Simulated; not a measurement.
# MoW: the cost of one run

Program: an electronic-structure code. Level of theory: DFT PBE, scalar-relativistic, plane waves, PAW. These are calculated values, not measurements.

3 further runs of the same task are left out: 1 that didn't finish, 2 set aside as unsound or not needed. Runs told in other sessions of the task aren't counted.

**1. The structure to begin with**

It takes space group Fd-3m (No. 227, cubic). Conventional cell: a = 6.345 Å, b = 6.345 Å, c = 6.345 Å, α = 90.00°, β = 90.00°, γ = 90.00°. Mo (site symmetry -43m) has 4 Mo at 2.75 Å and 4 W at 2.75 Å in its first shell of neighbours. Around W (site symmetry -43m) lie 4 Mo at 2.75 Å and 4 W at 2.75 Å.

Structure file:

```xyz
4
Lattice="0.0000 3.1724 3.1724 3.1724 0.0000 3.1724 3.1724 3.1724 0.0000" Properties=species:S:1:pos:R:3 pbc="T T T"
Mo    4.7586    4.7586    4.7586
Mo    3.1724    3.1724    3.1724
W     1.5862    1.5862    1.5862
W     0.0000    0.0000    0.0000
```

The cell was relaxed beforehand at this level, from a generated guess; it needn't be the stable form of this composition. At a tolerance of 0.05 Å it has space group Fd-3m (No. 227); it has 15.96 Å³/atom, an uncorrected energy of -0.00 eV/atom over the elements.

**2. Bands, states and charges**

Contents of input.yaml:

```yaml
crystal:
  lattice:
    - [0.0, 3.1723837039, 3.1723837039]
    - [3.1723837039, 0.0, 3.1723837039]
    - [3.1723837039, 3.1723837039, 0.0]
  atoms:
    - { symbol: Mo, position: [0.75, 0.75, 0.75] }
    - { symbol: Mo, position: [0.5, 0.5, 0.5] }
    - { symbol: W, position: [0.25, 0.25, 0.25] }
    - { symbol: W, position: [0.0, 0.0, 0.0] }
basis:
  ecutwfc: 420
kpoints:
  mp_grid: { grid: [12, 12, 12] }
  band_path:
    path:
      - [[0.0, 0.0, 0.0], [0.5, 0.0, 0.5], [0.625, 0.25, 0.625]]
      - [[0.375, 0.375, 0.75], [0.0, 0.0, 0.0], [0.5, 0.5, 0.5], [0.5, 0.25, 0.75], [0.5, 0.0, 0.5]]
    npoints: 14
hamiltonian:
  xc: pbe
scf:
  occupations: { method: gaussian, width: 0.1 }
  n_extra_bands: 10
output:
  forces: true
  stress: true
  eigenvalues: true
  populations: true
  dos: { projected: true, de: 0.02, nscf_kmesh: { grid: [15, 15, 15] } }
  bader: true
  write_density: true
  write_potential: true
  elf: true
  volumetric_format: npy
```

On the command line:

```bash
$ dft run input.yaml --threads 1 --pin off --max-ram 2560MiB --backend cpu --events-out ev --progress --plain --runs-dir out
```

Q: Estimate wall time and peak memory on 1 thread of Intel Xeon at 2.50GHz (Skylake/Cascade Lake), shared host.

About 2.3 min, with a peak of 0.48 GiB.
